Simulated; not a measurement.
# C4F: one candidate of a structure search, part 3 of 3

The task: take a trial cell of C4F to zero force and stress.

DFT PBE+D3(BJ), scalar-relativistic, plane waves, PAW. Earlier steps stand in the parts before.

**6. Relaxation on the finer mesh**

The end of the coarse run is made exact in the group found at a tolerance of 0.06 Å and reduced to its primitive cell.

Contents of input.yaml:

```yaml
crystal:
  lattice:
    - [0.0, 3.3561489764, 4.5809394958]
    - [2.5609301515, 0.0, 4.5809394958]
    - [2.5609301515, 3.3561489764, 0.0]
  atoms:
    - { symbol: C, position: [0.8811513929, 0.6301807594, 0.1188486071] }
    - { symbol: C, position: [0.1188486071, 0.3698192406, 0.8811513929] }
    - { symbol: C, position: [0.3698192406, 0.1188486071, 0.6301807594] }
    - { symbol: C, position: [0.6301807594, 0.8811513929, 0.3698192406] }
    - { symbol: F, position: [0.0, 0.0, 0.0], spin: 0.34 }
basis:
  ecutwfc: 420
kpoints:
  mp_grid: { grid: [10, 10, 10] }
hamiltonian:
  xc: pbe
  dispersion: d3bj
scf:
  occupations: { method: gaussian, width: 0.1 }
output:
  forces: true
  stress: true
  eigenvalues: true
  populations: true
  write_density: true
  write_potential: true
  elf: true
  volumetric_format: npy
magnetization:
  spin_polarized: true
relax:
  adjacent_minimum: "off"
  f_tol: 0.01
  max_steps: 80
  cell: { stress_tol: 0.05 }
```

On the command line:

```bash
$ dft run input.yaml --threads 1 --pin off --max-ram 2560MiB --backend cpu --events-out ev --progress --plain --runs-dir out
```

What it wrote:

```text
Warning: RAYON_NUM_THREADS=1 ignored (pool sized by the plan → 1); use --threads N
Engine: dft, x86_64-unknown-linux-gnu
Pseudopotentials: kind: paw
Pseudopotential: C, paw, valence charge 4, recommended cutoff 420 eV (normal), C.paw
Pseudopotential: F, paw, valence charge 7, recommended cutoff 420 eV (normal), F.paw
Functional definition: PBE
  parameter kappa = 0.804
  parameter beta = 0.06672455060314922
  exchange = pbe_x(kappa = kappa, mu = beta*pi^2/3)
  correlation = pbe_c(beta = beta)
Crystal: 5 atoms, lattice volume = 78.745 Å³
Basis set: ecut = 420 eV, 1517 PW (Γ), exchange–correlation on 80×72×60 points (8 copies of the dense FFT grid, shifted against one another)
Bands: 17, of which v1, the nominal top of the filled ones, is band 12 counted from 1 (11 counted from 0)
Symmetry: 8 space group operations
Space group: Fmmm (ITA 69), of the structure as read, at distance tolerance 4.3e-5 Å
Magnetic group: BNS 69.521 (UNI 619), of the structure as read, at distance tolerance 4.3e-5 Å
k-points: 171 of 1000
Non-local potential: C, projectors of the file, l = 0: 2, l = 1: 2, l = 2: 1
Non-local potential: F, projectors of the file, l = 0: 2, l = 1: 2, l = 2: 1
PAW form: soft (Blöchl's): semilocal exchange-correlation on the pseudo side does not see the compensation charge
PAW one-centre angular grid: C, 110 points (default); XC on 64 Gauss nodes
PAW one-centre angular grid: F, 110 points (default); XC on 64 Gauss nodes
Starting moments: Σ|m| = 0.34 μB on 1 of 5 sites
Initial wavefunctions: pseudopotential atomic-orbital guess
Functional: x = pbe(κ = 0.804, μ = 0.2195149727645171), c = pbe(β = 0.06672455060314922)
SCF iter   1: F=—  HF=-1815.132619 eV  |F-HF|=—  |Δ(HF+E_count)|=         —  Δρ=1.77e-1 (↑1.05e-1 ↓1.77e-1)  dr2=8.56e1  dr2_m=1.64e0  M=1.470 μB ∫|m|=1.496 μB  β_m=1.00  ethr=3.10e-3  ⟨swp⟩=5.5  Hψ=28892  notcnv=0
preconditioner: auto → none  [metal: Δε(μ)=0.000 eV  Ē_g=13.758 eV  σ=0.100 eV  W_gap=0.00  n_scr=12 (ndim 8)  ℏωp=20.1 eV  f_vac=0.176  D(μ)=5.67/eV (n_scr^D=56)  sad-step TF]
SCF iter   2: F=—  HF=-1808.687363 eV  |F-HF|=—  |Δ(HF+E_count)|=    6.45e0  Δρ=1.25e-1 (↑4.68e-2 ↓1.25e-1)  dr2=1.18e1  dr2_m=2.34e0  M=0.034 μB ∫|m|=0.123 μB  β_m=0.30  ethr=3.10e-3  ⟨swp⟩=3.9  Hψ=18389  notcnv=0  defer=133
preconditioner: auto → Kerker (q_TF=auto, 2.222 Å⁻¹)  [metal: Δε(μ)=0.010 eV  Ē_g=14.084 eV  σ=0.100 eV  W_gap=0.05  n_scr=12 (ndim 8)  ℏωp=19.6 eV  f_vac=0.147  D(μ)=0.62/eV (n_scr^D=0)]
spin=Collinear: Kerker preconditioning applied to the charge; magnetization (m = ρ↑ − ρ↓) channel mixes plain (no charge-response kernel on spin).
SCF iter   3: F=—  HF=-1806.794560 eV  |F-HF|=—  |Δ(HF+E_count)|=    1.89e0  Δρ=6.48e-2 (↑3.15e-2 ↓6.48e-2)  dr2=3.28e0  dr2_m=8.46e-1  M=0.217 μB ∫|m|=0.261 μB  β_m=0.30  ethr=3.10e-3  ⟨swp⟩=2.0  Hψ=13914  notcnv=0  defer=425
SCF iter   4: F=—  HF=-1806.588445 eV  |F-HF|=—  |Δ(HF+E_count)|=   2.06e-1  Δρ=6.36e-2 (↑4.42e-2 ↓6.36e-2)  dr2=9.02e0  dr2_m=2.50e-1  M=1.010 μB ∫|m|=1.026 μB  β_m=1.00  ethr=3.10e-3  ⟨swp⟩=2.3  Hψ=14105  notcnv=0  defer=417
SCF iter   5: F=—  HF=-1805.819934 eV  |F-HF|=—  |Δ(HF+E_count)|=   7.69e-1  Δρ=4.03e-2 (↑1.82e-2 ↓4.03e-2)  dr2=5.48e-1  dr2_m=5.98e-1  M=0.293 μB ∫|m|=0.353 μB  β_m=0.30  ethr=3.10e-3  ⟨swp⟩=2.4  Hψ=14322  notcnv=0  defer=260
SCF iter   6: F=—  HF=-1805.863461 eV  |F-HF|=—  |Δ(HF+E_count)|=   4.35e-2  Δρ=2.16e-2 (↑1.53e-2 ↓2.16e-2)  dr2=1.08e-1  dr2_m=2.36e-1  M=0.369 μB ∫|m|=0.409 μB  β_m=0.30  ethr=2.38e-3  ⟨swp⟩=1.6  Hψ=8949  notcnv=0  defer=276
SCF iter   7: F=—  HF=-1805.909656 eV  |F-HF|=—  |Δ(HF+E_count)|=   4.62e-2  Δρ=1.13e-2 (↑1.13e-2 ↓1.01e-2)  dr2=8.68e-3  dr2_m=7.99e-2  M=0.442 μB ∫|m|=0.471 μB  β_m=0.30  ethr=4.69e-4  ⟨swp⟩=2.1  Hψ=6661  notcnv=0  defer=302
SCF iter   8: F=—  HF=-1805.930307 eV  |F-HF|=—  |Δ(HF+E_count)|=   2.07e-2  Δρ=8.63e-3 (↑8.63e-3 ↓8.36e-3)  dr2=3.70e-3  dr2_m=5.09e-2  M=0.420 μB ∫|m|=0.447 μB  β_m=0.30  ethr=3.77e-5  ⟨swp⟩=1.2  Hψ=7034  notcnv=0  defer=332
SCF iter   9: F=—  HF=-1805.945648 eV  |F-HF|=—  |Δ(HF+E_count)|=   1.53e-2  Δρ=7.42e-3 (↑6.60e-3 ↓7.42e-3)  dr2=1.27e-3  dr2_m=3.52e-2  M=0.394 μB ∫|m|=0.419 μB  β_m=0.30  ethr=1.61e-5  ⟨swp⟩=2.1  Hψ=9610  notcnv=0  defer=332
Mixer restart at iter 9: flushing history
spin-set hold released at iteration 9 (site moments contracting): the magnetisation degrees of freedom join the quasi-Newton model from the next iteration; the mixer history was flushed
SCF iter  10: F=—  HF=-1805.951575 eV  |F-HF|=—  |Δ(HF+E_count)|=   5.93e-3  Δρ=5.94e-3 (↑5.18e-3 ↓5.94e-3)  dr2=1.22e-3  dr2_m=2.21e-2  M=0.382 μB ∫|m|=0.404 μB  β_m=0.56  ethr=5.52e-6  ⟨swp⟩=1.7  Hψ=7416  notcnv=0  defer=332
SCF iter  11: F=—  HF=-1805.960189 eV  |F-HF|=—  |Δ(HF+E_count)|=   8.61e-3  Δρ=1.21e-3 (↑1.21e-3 ↓2.57e-4)  dr2=7.67e-4  dr2_m=2.65e-4  M=0.351 μB ∫|m|=0.364 μB  β_m=0.65  ethr=5.29e-6  ⟨swp⟩=2.0  Hψ=10285  notcnv=0  defer=332
SCF iter  12: F=—  HF=-1805.960653 eV  |F-HF|=—  |Δ(HF+E_count)|=   4.64e-4  Δρ=1.99e-3 (↑4.04e-4 ↓1.99e-3)  dr2=3.64e-3  dr2_m=7.21e-4  M=0.322 μB ∫|m|=0.335 μB  β_m=0.55  ethr=3.33e-6  ⟨swp⟩=2.0  Hψ=9357  notcnv=0  defer=332  recentre
SCF iter  13: F=—  HF=-1805.960411 eV  |F-HF|=—  |Δ(HF+E_count)|=   2.42e-4  Δρ=5.41e-4 (↑5.41e-4 ↓2.67e-4)  dr2=8.86e-5  dr2_m=9.91e-5  M=0.336 μB ∫|m|=0.348 μB  β_m=0.77  ethr=3.33e-6  ⟨swp⟩=2.0  Hψ=8916  notcnv=0  defer=352
SCF iter  14: F=—  HF=-1805.960503 eV  |F-HF|=—  |Δ(HF+E_count)|=   9.21e-5  Δρ=1.38e-4 (↑1.38e-4 ↓7.55e-5)  dr2=8.29e-6  dr2_m=6.75e-6  M=0.327 μB ∫|m|=0.338 μB  β_m=0.89  ethr=3.85e-7  ⟨swp⟩=2.0  Hψ=9724  notcnv=0  defer=365
SCF iter  15: F=—  HF=-1805.960511 eV  |F-HF|=—  |Δ(HF+E_count)|=   7.88e-6  Δρ=2.38e-5 (↑1.72e-5 ↓2.38e-5)  dr2=4.82e-7  dr2_m=2.43e-7  M=0.323 μB ∫|m|=0.334 μB  β_m=0.94  ethr=3.60e-8  ⟨swp⟩=2.0  Hψ=9429  notcnv=0  defer=365
SCF iter  16: F=—  HF=-1805.960512 eV  |F-HF|=—  |Δ(HF+E_count)|=   2.74e-7  Δρ=2.70e-6 (↑2.70e-6 ↓2.52e-6)  dr2=3.15e-8  dr2_m=2.96e-10  M=0.323 μB ∫|m|=0.333 μB  β_m=0.97  ethr=4.35e-10  ⟨swp⟩=12.4  Hψ=46400  notcnv=0
iter 17 did not close the SCF: its close was put off until two iterations running show no level that it waits for move by more than its bar (scf_convergence_deferred on its scf_iter line)
SCF iter  17: F=-1805.960512 eV  HF=-1805.960512 eV  |F-HF|=7.37e-10  |Δ(HF+E_count)|=   2.29e-8  Δρ=6.51e-7 (↑5.67e-7 ↓6.51e-7)  dr2=1.67e-9  dr2_m=1.38e-10  M=0.323 μB ∫|m|=0.333 μB  β_m=0.99  ethr=1.37e-10  ⟨swp⟩=8.0  Hψ=32526  notcnv=0
SCF iter  18: F=-1805.960512 eV  HF=-1805.960512 eV  |F-HF|=2.73e-12  |Δ(HF+E_count)|=   1.27e-9  Δρ=1.50e-7 (↑1.47e-7 ↓1.50e-7)  dr2=8.70e-11  dr2_m=6.22e-12  M=0.323 μB ∫|m|=0.333 μB  ethr=7.28e-12  ⟨swp⟩=4.9  Hψ=29002  notcnv=0
SCF 1 converged in 18 iterations: F = -1805.960512 eV  dr2 = 8.70e-11
relax step   1: F+E_penalty+E_count = -1805.96051158 eV  Δ(F+E_penalty+E_count) = +0.000e0 eV  max|allowed force component| = 5.145e-2 eV/Å  Δτ_max = 0.0000 Å  P = +0.068 GPa  Ω = 78.745 Å³  (18 SCF iters, dr2 threshold 1.00e-7 eV, accepted)
[... from here on, the SCF cycles and remarks between the steps are left out ...]
relax step   2: F+E_penalty+E_count = -1805.95953659 eV  Δ(F+E_penalty+E_count) = +9.750e-4 eV  max|allowed force component| = 3.825e-2 eV/Å  Δτ_max = 0.0002 Å  P = +0.035 GPa  Ω = 79.547 Å³  energy of the carried Pulay correction = -2.167e-3 eV  (9 SCF iters, dr2 threshold 3.55e-7 eV, accepted)
relax step   3: F+E_penalty+E_count = -1805.95793055 eV  Δ(F+E_penalty+E_count) = +1.606e-3 eV  max|allowed force component| = 7.355e-3 eV/Å  Δτ_max = 0.0004 Å  P = -0.005 GPa  Ω = 80.284 Å³  energy of the carried Pulay correction = -4.141e-3 eV  (10 SCF iters, accepted)
relax step   4: F+E_penalty+E_count = -1805.96334163 eV  Δ(F+E_penalty+E_count) = -5.411e-3 eV  max|allowed force component| = 7.869e-3 eV/Å  Δτ_max = 0.0000 Å  P = +0.105 GPa  Ω = 80.284 Å³  stress off target by 2.36e-1 GPa  SCF on the basis re-selected at this cell (its energy is not comparable with the rows above)  (8 SCF iters)
relax step   5: F+E_penalty+E_count = -1805.96105413 eV  Δ(F+E_penalty+E_count) = +2.287e-3 eV  max|allowed force component| = 2.450e-2 eV/Å  Δτ_max = 0.0005 Å  P = -0.011 GPa  Ω = 81.337 Å³  energy of the carried Pulay correction = -3.107e-3 eV  (9 SCF iters, dr2 threshold 1.40e-7 eV, accepted)
relax step   6: F+E_penalty+E_count = -1805.96113341 eV  Δ(F+E_penalty+E_count) = -7.928e-5 eV  max|allowed force component| = 3.887e-3 eV/Å  Δτ_max = 0.0013 Å  P = +0.035 GPa  Ω = 81.306 Å³  energy of the carried Pulay correction = -3.038e-3 eV  (7 SCF iters, dr2 threshold 3.75e-8 eV, accepted)
relax step   7: F+E_penalty+E_count = -1805.96085469 eV  Δ(F+E_penalty+E_count) = +2.787e-4 eV  max|allowed force component| = 3.372e-3 eV/Å  Δτ_max = 0.0008 Å  P = -0.004 GPa  Ω = 81.410 Å³  energy of the carried Pulay correction = -3.332e-3 eV  (6 SCF iters, dr2 threshold 7.57e-9 eV, accepted)
relax step   8: F+E_penalty+E_count = -1805.96464094 eV  Δ(F+E_penalty+E_count) = -3.786e-3 eV  max|allowed force component| = 3.210e-3 eV/Å  Δτ_max = 0.0000 Å  P = +0.071 GPa  Ω = 81.410 Å³  stress off target by 1.46e-1 GPa  SCF on the basis re-selected at this cell (its energy is not comparable with the rows above)  (8 SCF iters)
relax step   9: F+E_penalty+E_count = -1805.96313997 eV  Δ(F+E_penalty+E_count) = +1.501e-3 eV  max|allowed force component| = 1.141e-3 eV/Å  Δτ_max = 0.0004 Å  P = +0.049 GPa  Ω = 82.029 Å³  energy of the carried Pulay correction = -1.863e-3 eV  (9 SCF iters, dr2 threshold 5.33e-8 eV, accepted)
relax step  10: F+E_penalty+E_count = -1805.96223313 eV  Δ(F+E_penalty+E_count) = +9.068e-4 eV  max|allowed force component| = 4.398e-3 eV/Å  Δτ_max = 0.0001 Å  P = -0.027 GPa  Ω = 82.339 Å³  energy of the carried Pulay correction = -2.807e-3 eV  (8 SCF iters, dr2 threshold 1.28e-8 eV, accepted)
relax step  11: F+E_penalty+E_count = -1805.96225874 eV  Δ(F+E_penalty+E_count) = -2.561e-5 eV  max|allowed force component| = 1.636e-4 eV/Å  Δτ_max = 0.0000 Å  P = +0.002 GPa  Ω = 82.331 Å³  energy of the carried Pulay correction = -2.784e-3 eV  (7 SCF iters, dr2 threshold 1.85e-8 eV, accepted)
relax step  12: F+E_penalty+E_count = -1805.96525892 eV  Δ(F+E_penalty+E_count) = -3.000e-3 eV  max|allowed force component| = 2.622e-4 eV/Å  Δτ_max = 0.0000 Å  P = +0.030 GPa  Ω = 82.331 Å³  stress off target by 7.57e-2 GPa  SCF on the basis re-selected at this cell (its energy is not comparable with the rows above)  (8 SCF iters)
relax step  13: F+E_penalty+E_count = -1805.96439504 eV  Δ(F+E_penalty+E_count) = +8.639e-4 eV  max|allowed force component| = 2.357e-4 eV/Å  Δτ_max = 0.0001 Å  P = +0.015 GPa  Ω = 82.656 Å³  energy of the carried Pulay correction = -9.651e-4 eV  (8 SCF iters, dr2 threshold 1.43e-8 eV, accepted)
relax step  14: F+E_penalty+E_count = -1805.96382223 eV  Δ(F+E_penalty+E_count) = +5.728e-4 eV  max|allowed force component| = 2.823e-4 eV/Å  Δτ_max = 0.0000 Å  P = +0.001 GPa  Ω = 82.851 Å³  energy of the carried Pulay correction = -1.553e-3 eV  (9 SCF iters, accepted)
relax step  15: F+E_penalty+E_count = -1805.96543060 eV  Δ(F+E_penalty+E_count) = -1.608e-3 eV  max|allowed force component| = 3.089e-4 eV/Å  Δτ_max = 0.0000 Å  P = +0.009 GPa  Ω = 82.851 Å³  stress off target by 3.36e-2 GPa  SCF on the basis re-selected at this cell (its energy is not comparable with the rows above)  (8 SCF iters)
basis re-selected at this cell: Δ(F+E_penalty+E_count) = -1.608e-3 eV, ΔP = +0.008 GPa vs the last step (what re-selecting the basis moved, of the pressure what is left beyond the Pulay correction that the steps carried, after the strain that the cell walked since its last selection, with what the two solves' SCF thresholds leave and, on support functions, any second-order correction that the steps lacked; it is no measure of the basis error at this ecutwfc). This SCF's stress stands 3.36e-2 GPa from its target on what of the cell is left free (relax.cell.stress_tol is 5.00e-2 GPa) and its largest allowed force component is 3.09e-4 eV/Å (relax.f_tol is 1.00e-2 eV/Å): within both
SCF converged after 8 iterations
Magnetization: 0.3171 μB (11.6586 up, 11.3414 down)
Absolute magnetization: 0.3288 μB (∫|ρ↑−ρ↓|, with the PAW one-centre terms)
Spin contamination: 0.0093 ħ² per cell (⟨S²⟩ above its minimum at these occupations)
Per-site moments (μB) at R_I (Å): [(0.010008285875519949, 0.5277193168852083), (0.01000828587551994, 0.5277193168852083), (0.010008285875519924, 0.5277193168852083), (0.010008285875519947, 0.5277193168852083), (0.20564636722102386, 0.9661171005848087)]
Free energy (F): -1805.965431 eV
Harris-Foulkes:  -1805.965431 eV  (|F-HF|=2.27e-12)
Internal energy: -1805.951621 eV  (E = F + TS)
E sigma→0 (E₀):  -1805.958526 eV
Entropy (-TS):   -0.013809 eV (-2.762 meV/atom)
Fermi energy:    -0.563169 eV
--- Per-component energies (eV) ---
  E_band       = -188.527518
  E_kinetic    = 554.983924
  E_local      = -1646.465574  (includes V_loc(G=0)·N_el)
  E_nonlocal   = 185.778291
  E_hartree    = 569.796474
  E_xc         = -264.731279
  E_vxc        = -330.199823  (∫ρ·V_xc dr)
  E_paw        = -597.126040  (= ΣΔE_a)
  E_vpaw       = -92.219384  (= ΣTr[D̂ρ^β])
  E_aug_tail   = 0.002059  (compensation charges beyond the density's cutoff)
  E_ewald      = -607.788961
  E_disp       = -0.400515  (pairwise vdW)
  E_smearing   = -0.013809  (= −TS)
  E_closure    = 0.000000  (closes the sum)
  Σ components = -1805.965431   (vs F -1805.965431, Δ=0.00e0)
--- Forces (eV/Å), atoms counted from 1 ---
  atom   1  C      0.00030886    -0.00000000    -0.00011450
  atom   2  C     -0.00030886     0.00000000     0.00011450
  atom   3  C      0.00030886    -0.00000000     0.00011450
  atom   4  C     -0.00030886     0.00000000    -0.00011450
  atom   5  F      0.00000000    -0.00000000     0.00000000
  max |Σ_I F_I| component: 4.34e-19 eV/Å
--- Stress (GPa, compression-positive) ---
       -0.004845       0.000000       0.000000
        0.000000       0.033587      -0.000000
        0.000000      -0.000000      -0.002584
  P = ⅓ Tr σ = 0.0087 GPa (0.087 kbar)
--- Band table (eV; the first three rows and the last of 342) ---
  k-point 0 ↑: bands = ["-20.8174", "-16.5984", "-13.6352", "-13.6318", "-9.5019", "-6.1901", "-5.0269", "-2.5337", "-1.7072", "-1.3399", "-0.7964", "-0.7439", "0.1102", "0.5356", "5.2934", "8.2560", "9.5926"]
  k-point 1 ↑: bands = ["-20.8153", "-16.5669", "-14.1448", "-13.0993", "-9.5693", "-6.1259", "-5.0054", "-2.5866", "-1.7990", "-1.6667", "-1.4187", "-0.4940", "0.3507", "1.3276", "5.4337", "8.3516", "9.6675"]
  k-point 2 ↑: bands = ["-20.8099", "-16.4722", "-14.6247", "-12.5512", "-9.7654", "-5.9380", "-4.9361", "-2.7811", "-2.6046", "-1.7173", "-1.7142", "-0.8974", "1.5984", "2.4006", "5.8411", "8.6261", "9.4925"]
  k-point 170 ↓: bands = ["-20.4228", "-16.6862", "-13.5933", "-13.4969", "-9.4921", "-5.3231", "-4.9545", "-2.8508", "-1.8593", "-1.7856", "-0.8019", "-0.4575", "-0.0046", "1.5339", "7.1908", "7.3131", "8.2751"]
--- Relaxed structure (11 steps of the walk, 11 accepted, 4 SCFs on fresh bases) ---
  F+E_penalty+E_count = -1805.96543060 eV   max|allowed force component| = 3.089e-4 eV/Å   (the final SCF, on the basis selected at the relaxed cell)
  cell:  # Å, volume = 82.8510 Å³
    - [6.488377926320532e-32, 3.5129763045135936, 4.6071672861130235]
    - [2.5595197221809523, 1.3338639486605457e-17, 4.6071672861130235]
    - [2.5595197221809523, 3.5129763045135936, 9.772331920249846e-18]
  atoms:
    - { symbol: C, position: [0.8810047247582995, 0.6301157813909788, 0.1189952752417005] }
    - { symbol: C, position: [0.11899527524170059, 0.3698842186090213, 0.8810047247582995] }
    - { symbol: C, position: [0.3698842186090213, 0.11899527524170059, 0.6301157813909787] }
    - { symbol: C, position: [0.6301157813909788, 0.8810047247582995, 0.3698842186090213] }
    - { symbol: F, position: [-1.0979497964195712e-21, -2.1563564185705938e-21, 1.0979497964195945e-21] }
--- Löwdin populations: 5 sites ---
  site symbol       q [e]    m [muB]
     0      C      3.7941     0.0249
     1      C      3.7941     0.0249
     2      C      3.7941     0.0249
     3      C      3.7941     0.0249
     4      F      7.4712     0.2163
  spilling = 0.015319 (of n_electrons = 23.000000)
```

It took 9.3 min on 1 thread of Intel Xeon Platinum 8259CL at 2.50GHz (Skylake/Cascade Lake), shared host; peak memory 0.7 GiB.

Relaxation path:

```csv
step,energy from step 1 (eV/cell),largest force component (eV/Å),pressure (GPa),volume (Å³)
1,0.0000,0.0515,0.07,78.75
2,0.0010,0.0383,0.04,79.55
3,0.0026,0.0074,0.00,80.28
4,-0.0028,0.0079,0.10,80.28
5,-0.0005,0.0245,-0.01,81.34
6,-0.0006,0.0039,0.04,81.31
7,-0.0003,0.0034,0.00,81.41
8,-0.0041,0.0032,0.07,81.41
9,-0.0026,0.0011,0.05,82.03
10,-0.0017,0.0044,-0.03,82.34
11,-0.0017,0.0002,0.00,82.33
12,-0.0047,0.0003,0.03,82.33
13,-0.0039,0.0002,0.02,82.66
14,-0.0033,0.0003,0.00,82.85
15,-0.0049,0.0003,0.01,82.85
```

Step 1 is the start. Steps 4, 8, 12, 15 each repeat the geometry before them on a plane-wave basis chosen anew, so the energy can jump there without any move. The walk judges its steps with a correction for the finite basis (Pulay term) that this column leaves out, so accepted steps can climb here and lower ones be refused.

Lengths and angles in the start's conventional setting:

|  | before | after | change |
| --- | --- | --- | --- |
| a (Å) | 5.122 | 5.119 | -0.1 % |
| b (Å) | 6.712 | 7.026 | +4.7 % |
| c (Å) | 9.162 | 9.214 | +0.6 % |
| volume (Å³/atom) | 15.75 | 16.57 | +5.2 % |
| shortest distance (Å) | 1.280 | 1.279 | 0.0 % |
| space group (0.01 Å) | Fmmm | Fmmm | same |

Forces and stress were held to the start's 8 operations: a distortion of lower symmetry was not tested.

Per atom:

```csv
atom,moment in the atom's sphere (μB),Löwdin electrons
C1,0.01,3.79
C2,0.01,3.79
C3,0.01,3.79
C4,0.01,3.79
F5,0.21,7.47
```

The Löwdin counts miss 0.35 of the 23 electrons, which the atomic orbitals do not span, so they are no charges.

The maps below are laid out on this run's own conventional cell (a, b, c = 5.119, 7.026, 9.214 Å).

Density in a lattice plane of the grid's cell (edges 5.12 and 9.21 Å, at 0.000 of the third edge), which holds C and F.

Values in e/Å³, 12 rows by 6 columns:
```
 0.84  0.14  0.03  0.02  0.03  0.14
 0.60  0.60  0.47  0.42  0.47  0.60
 2.39  2.07  2.07  2.39  2.07  2.07
 0.42  0.47  0.60  0.60  0.60  0.47
 0.02  0.03  0.14  0.84  0.14  0.03
 0.00  0.01  0.53 13.98  0.53  0.01
 0.02  0.03  0.14  0.84  0.14  0.03
 0.42  0.47  0.60  0.60  0.60  0.47
 2.39  2.07  2.07  2.39  2.07  2.07
 0.60  0.60  0.47  0.42  0.47  0.60
 0.84  0.14  0.03  0.02  0.03  0.14
13.98  0.53  0.01  0.00  0.01  0.53
```
Columns run along the first of these edges and rows up along the second, over one cell in 6 and 12 even steps from the bottom left corner. Atoms in the plane (fractional): C at (0.37, 0.26), C at (0.87, 0.76), C at (0.13, 0.24), C at (0.63, 0.74), C at (0.37, 0.74), C at (0.87, 0.24), C at (0.13, 0.76), C at (0.63, 0.26), F at (0.00, 0.00), F at (0.50, 0.50).

ELF in the same plane.

Ten even steps from '0' (0.00) to '9' (0.90):
```
88620000000268
32100122210012
44566667666654
97489679769846
94088049408804
97698479648967
76666544456666
22100123210012
00002688862000
00015884885100
00002688862000
22100123210012
76666544456666
97698469748967
94088049408804
96489679769847
44566667666654
32100122210012
88620000000268
48851000001588
```
Columns run along the first of these edges and rows up along the second, over one cell in 14 and 20 even steps from the bottom left corner. Atoms in the plane (fractional): C at (0.37, 0.26), C at (0.87, 0.76), C at (0.13, 0.24), C at (0.63, 0.74), C at (0.37, 0.74), C at (0.87, 0.24), C at (0.13, 0.76), C at (0.63, 0.26), F at (0.00, 0.00), F at (0.50, 0.50).

Both are smooth fields of the valence electrons: close to the nuclei they are not physical.

Spin density (up less down) in a lattice plane of the grid's cell (edges 5.12 and 9.21 Å, at 0.000 of the third edge), which holds C and F.

Ten even steps from ' ' (0.00 e/Å³) to '@' (0.49 e/Å³):
```
%%::                      ::
                            
                            
                            
                            
                            
                            
                            
            ::%%::          
            ::@@::          
            ::%%::          
                            
                            
                            
                            
                            
                            
                            
%%::                      ::
@@::                      ::
```
Columns run along the first of these edges and rows up along the second, over one cell in 14 and 20 even steps from the bottom left corner. Atoms in the plane (fractional): C at (0.37, 0.26), C at (0.87, 0.76), C at (0.13, 0.24), C at (0.63, 0.74), C at (0.37, 0.74), C at (0.87, 0.24), C at (0.13, 0.76), C at (0.63, 0.26), F at (0.00, 0.00), F at (0.50, 0.50).

Outside the cores ELF peaks at 0.90 on the C–C line, 0.6 Å from C; 0.88 beside C, off the lines to its neighbours, 0.6 Å from C; 0.84 in the shell around F, 0.6 Å from F.

**7. Outcome**

This closing draws on all 3 parts. Changes of volume or cell count from the first structure of part 1.

| quantity | value |
| --- | --- |
| symmetry at the end (tolerance 0.05 Å) | space group Fmmm (No. 69) |
| conventional cell | a = 5.119 Å, b = 7.026 Å, c = 9.214 Å, α = 90.00°, β = 90.00°, γ = 90.00° |
| volume | 16.57 Å³/atom |
| energy over the elements (uncorrected; H, N, O, F and Cl as molecules) | +0.80 eV/atom |
| gap on the mesh | none (metal) |
| total moment | 0.32 μB/cell |

What this shows: The space group Fmmm (No. 69) is kept, and the volume per atom grows by 19.7 % from the first guess. With a positive formation energy it can't be a ground state. No finished test with a distortion of lower symmetry is shown, so the end may be a saddle point. Where forces pass 15 eV/Å atoms stand far too close, the PAW spheres overlap strongly and those numbers are rough. Other magnetic orders were not searched.
